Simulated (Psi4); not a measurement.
# UM06-L/def2-SVPD run of GeH2ClO (SMILES [O][GeH2][Cl])

What is the vertical electron affinity of GeH2ClO at UM06-L/def2-SVPD? 

The calculation is run with Psi4 1.11.

1 further run of the same task is left out (it didn't finish). Runs told in other sessions of the task aren't counted.

## 1. The molecule

The species is GeH2ClO (5 atoms), meant as a doublet with charge 0. SMILES: `[O][GeH2][Cl]`. The shape is that of a PBE0-D4/def2-TZVP optimisation.

Bond lengths: O1–Ge2 1.781 Å, Ge2–Cl3 2.144 Å, Ge2–H4 1.531 Å, Ge2–H5 1.531 Å. Angles: O1–Ge2–Cl3 110.8°, O1–Ge2–H4 106.5°, O1–Ge2–H5 106.5°, Cl3–Ge2–H4 108.2°, Cl3–Ge2–H5 108.2°, H4–Ge2–H5 116.7°.

## 2. Energy and forces at UM06-L/def2-SVPD

File calc.dat:

```
memory 2200 MB

molecule mol {
  0 2
  O     -0.272400    -0.591800     1.625500
  Ge     0.123700    -0.081200    -0.034500
  Cl    -1.347100     1.290100    -0.778900
  H      0.081000    -1.343800    -0.899000
  H      1.464600     0.653000     0.045400
  symmetry c1
  no_reorient
  no_com
}

set {
  basis def2-SVPD
  reference uks
  puream true
  e_convergence 1e-09
  d_convergence 1e-08
  scf_type pk
  dft_radial_points 99
  dft_spherical_points 590
  maxiter 100
}

e, wfn = gradient("m06-l", return_wfn=True)
```

Launch:

```sh
$ psi4 -i calc.dat -o calc.out -n 1
```

calc.out:

```text
[...]
  Running in c1 symmetry.
[...]
  Nuclear repulsion =  264.047620248749411
[...]
  Multiplicity = 2
[...]
  Nalpha       = 30
  Nbeta        = 29
[...]
    Number of basis functions: 104
[...]
   @UKS iter   1: -2611.18400686420728   -1.43928e+00   2.52478e-02 ADIIS/DIIS
[...]
   @UKS iter  15: -2613.08789667611745   -4.09273e-12   6.17297e-09 DIIS
[...]
   @S^2 Observed:                7.559342362E-01
[...]
    Orbital Energies [Eh]
    ---------------------
    Alpha Occupied:
       1A   -398.100445     2A   -101.147465     3A    -49.710647
       4A    -44.145763     5A    -44.145366     6A    -44.144560
       7A    -19.044233     8A     -9.414560     9A     -7.125313
      10A     -7.118089    11A     -7.117831    12A     -6.275498
      13A     -4.401957    14A     -4.400050    15A     -4.396740
      16A     -1.195002    17A     -1.190313    18A     -1.187025
      19A     -1.186265    20A     -1.186030    21A     -0.955605
      22A     -0.790654    23A     -0.532519    24A     -0.410046
      25A     -0.381457    26A     -0.376026    27A     -0.349819
      28A     -0.314336    29A     -0.302709    30A     -0.297396
    Alpha Virtual:
[...]
  @UKS Final Energy: -2613.08789667611745
   => Energetics <=
    Nuclear Repulsion Energy =            264.0476202487494106
    One-Electron Energy =               -4160.1587581365674851
    Two-Electron Energy =                1399.6237361051239532
    DFT Exchange-Correlation Energy =    -116.6004948934232175
    Empirical Dispersion Energy =           0.0000000000000000
    VV10 Nonlocal Energy =                  0.0000000000000000
    Total Energy =                      -2613.0878966761174524
  UHF NO Occupations:
  HONO-2 :   28  A 1.9992631
  HONO-1 :   29  A 1.9987942
[...]
 Multipole Moments:
 ------------------------------------------------------------------------------------
     Multipole            Electronic (a.u.)      Nuclear  (a.u.)        Total (a.u.)
 ------------------------------------------------------------------------------------
 L = 1.  Multiply by 2.5417464519 to convert [e a0] to [Debye]
 Dipole X            :         37.7265241          -36.9930897            0.7334344
 Dipole Y            :        -26.5518947           26.2824999           -0.2693947
 Dipole Z            :          3.6425958           -4.1477599           -0.5051641
 Magnitude           :                                                    0.9304248
[...]
  -Total Gradient:
     Atom            X                  Y                   Z
    ------   -----------------  -----------------  -----------------
       1        0.001381755592     0.002537445365    -0.007387306407
       2       -0.007567884615     0.003416872150     0.003828209273
       3        0.006052504330    -0.005824706342     0.003452548838
       4        0.000138682828     0.000082591804     0.000012363204
       5       -0.000003189782    -0.000126750220    -0.000089370961
[...]
```

Wall time 78 s (1 thread of AMD EPYC 7R43 (Zen 3), shared host); peak memory 1 GiB.

## 3. The singlet anion, same level

File run.py:

```python
import psi4

psi4.set_memory('2200 MB')
psi4.set_num_threads(1)
psi4.set_output_file('output.dat', False)

molecule = psi4.geometry("""
-1 1
O     -0.272400    -0.591800     1.625500
Ge     0.123700    -0.081200    -0.034500
Cl    -1.347100     1.290100    -0.778900
H      0.081000    -1.343800    -0.899000
H      1.464600     0.653000     0.045400
symmetry c1
no_reorient
no_com
""")

options = {'basis': 'def2-SVPD', 'puream': True, 'e_convergence': 1e-09, 'd_convergence': 1e-08, 'scf_type': 'pk', 'dft_radial_points': 99, 'dft_spherical_points': 590}
psi4.set_options(options)

energy_value, wavefunction = psi4.gradient('m06-l', return_wfn=True)
psi4.oeprop(wavefunction, 'DIPOLE', 'MULLIKEN_CHARGES', 'MAYER_INDICES', title='M06-L')
print('gradient / Eh bohr^-1')
print(energy_value.np.round(6))
print(f'energy = {wavefunction.energy():.10f} Eh')
for k, v in sorted(psi4.core.scalar_variables().items()):
    print(f'{k:45s} {v:18.10f}')
```

Launch:

```sh
$ python run.py
```

output.dat:

```text
[...]
  Running in c1 symmetry.
[...]
  Nuclear repulsion =  264.047620248749411
[...]
  Multiplicity = 1
[...]
  Nalpha       = 30
  Nbeta        = 30
[...]
    Number of basis functions: 104
[...]
   @RKS iter   1: -2611.46588906551506   -1.72116e+00   2.51023e-02 DIIS/ADIIS
[...]
   @RKS iter  16: -2613.18537633786491    5.45697e-12   2.91945e-09 DIIS
[...]
    Orbital Energies [Eh]
    ---------------------
    Doubly Occupied:
       1A   -397.858671     2A   -100.955963     3A    -49.468413
       4A    -43.904313     5A    -43.902631     6A    -43.902240
       7A    -18.678507     8A     -9.224290     9A     -6.934003
      10A     -6.928142    11A     -6.928104    12A     -6.033837
      13A     -4.162201    14A     -4.156251    15A     -4.154997
      16A     -0.951195    17A     -0.948233    18A     -0.948078
      19A     -0.944210    20A     -0.942292    21A     -0.608754
      22A     -0.581258    23A     -0.305512    24A     -0.176269
      25A     -0.169077    26A     -0.131201    27A     -0.111870
      28A     -0.052857    29A      0.012565    30A      0.020902
[...]
  @RKS Final Energy: -2613.18537633786491
   => Energetics <=
    Nuclear Repulsion Energy =            264.0476202487494106
    One-Electron Energy =               -4174.2784650709627385
    Two-Electron Energy =                1413.8994765975039627
    DFT Exchange-Correlation Energy =    -116.8540081131554444
    Empirical Dispersion Energy =           0.0000000000000000
    VV10 Nonlocal Energy =                  0.0000000000000000
    Total Energy =                      -2613.1853763378649091
[...]
  -Total Gradient:
     Atom            X                  Y                   Z
    ------   -----------------  -----------------  -----------------
       1       -0.008083181835    -0.013558975775     0.040519285988
       2       -0.003547153112     0.045314979532    -0.090653766746
       3        0.022789219009    -0.025234600026     0.019969082240
       4       -0.002614229128     0.001055652387     0.017060833948
       5       -0.008554509641    -0.007521833206     0.013002129282
[...]
 Multipole Moments:
 ------------------------------------------------------------------------------------
     Multipole            Electronic (a.u.)      Nuclear  (a.u.)        Total (a.u.)
 ------------------------------------------------------------------------------------
 L = 1.  Multiply by 2.5417464519 to convert [e a0] to [Debye]
 Dipole X            :         38.0277945          -36.9930897            1.0347048
 Dipole Y            :        -26.1794068           26.2824999            0.1030931
 Dipole Z            :          2.4606322           -4.1477599           -1.6871277
 Magnitude           :                                                    1.9818279
[...]
  Mulliken Charges: (a.u.)
   Center  Symbol    Alpha    Beta     Spin     Total
       1     O     4.59401  4.59401  0.00000 -1.18801
       2    GE    15.31133 15.31133  0.00000  1.37734
       3    CL     8.84198  8.84198  0.00000 -0.68397
       4     H     0.62634  0.62634  0.00000 -0.25268
       5     H     0.62634  0.62634  0.00000 -0.25268
   Total alpha = 30.00000, Total beta = 30.00000, Total charge = -1.00000
  Mayer Bond Indices:
[...]
```

The script printed:

```text
gradient / Eh bohr^-1
[[-0.008083 -0.013559  0.040519]
 [-0.003547  0.045315 -0.090654]
 [ 0.022789 -0.025235  0.019969]
 [-0.002614  0.001056  0.017061]
 [-0.008555 -0.007522  0.013002]]
energy = -2613.1853763379 Eh
CURRENT ENERGY                                  -2613.1853763379
CURRENT REFERENCE ENERGY                        -2613.1853763379
DD SOLVATION ENERGY                                 0.0000000000
DFT FUNCTIONAL TOTAL ENERGY                     -2613.1853763379
DFT TOTAL ENERGY                                -2613.1853763379
DFT VV10 ENERGY                                     0.0000000000
DFT XC ENERGY                                    -116.8540081132
GRID ELECTRONS ALPHA                               29.9999993126
GRID ELECTRONS BETA                                29.9999993126
GRID ELECTRONS TOTAL                               59.9999986251
NUCLEAR REPULSION ENERGY                          264.0476202487
ONE-ELECTRON ENERGY                             -4174.2784650710
PCM POLARIZATION ENERGY                             0.0000000000
PE ENERGY                                           0.0000000000
SCF ITERATION ENERGY                            -2613.1853763379
SCF ITERATIONS                                     16.0000000000
SCF TOTAL ENERGY                                -2613.1853763379
TWO-ELECTRON ENERGY                              1413.8994765975
XC GRID RADIAL POINTS                              99.0000000000
XC GRID SPHERICAL POINTS                          590.0000000000
XC GRID TOTAL POINTS                           280293.0000000000
```

Wall time 49 s (1 thread of AMD EPYC 7R43 (Zen 3), shared host); peak memory 1.1 GiB.

## 4. Outcome

Level: UM06-L/def2-SVPD.

```
                                                            quantity           value
                                       doublet GeH2ClO: total energy  -2613.08790 Eh
                                      doublet GeH2ClO: dipole moment          2.36 D
                 doublet GeH2ClO: HOMO energy (highest over α and β)        -7.65 eV
                  doublet GeH2ClO: LUMO energy (lowest over α and β)        -5.73 eV
                                               doublet GeH2ClO: ⟨S²⟩           0.756
                           doublet GeH2ClO: largest force on an atom      0.470 eV/Å
                                         singlet anion: total energy  -2613.18538 Eh
                                          singlet anion: HOMO energy         0.57 eV
                                          singlet anion: LUMO energy         4.38 eV
singlet anion: HOMO–LUMO gap (to an unbound level, set by the basis)         3.81 eV
                             singlet anion: largest force on an atom      5.215 eV/Å
                   vertical electron affinity (to the singlet anion)        2.653 eV
```

At fixed nuclei the extra electron is bound by 2.65 eV (61 kcal/mol). The largest force (doublet GeH2ClO) is 0.47 eV/Å: the shape isn't a stationary point for this species at this level. The HOMO (singlet anion) lies at positive energy, 0.57 eV, from the functional's self-interaction, a short basis or an electron that isn't bound; only total energies against the neutral tell.
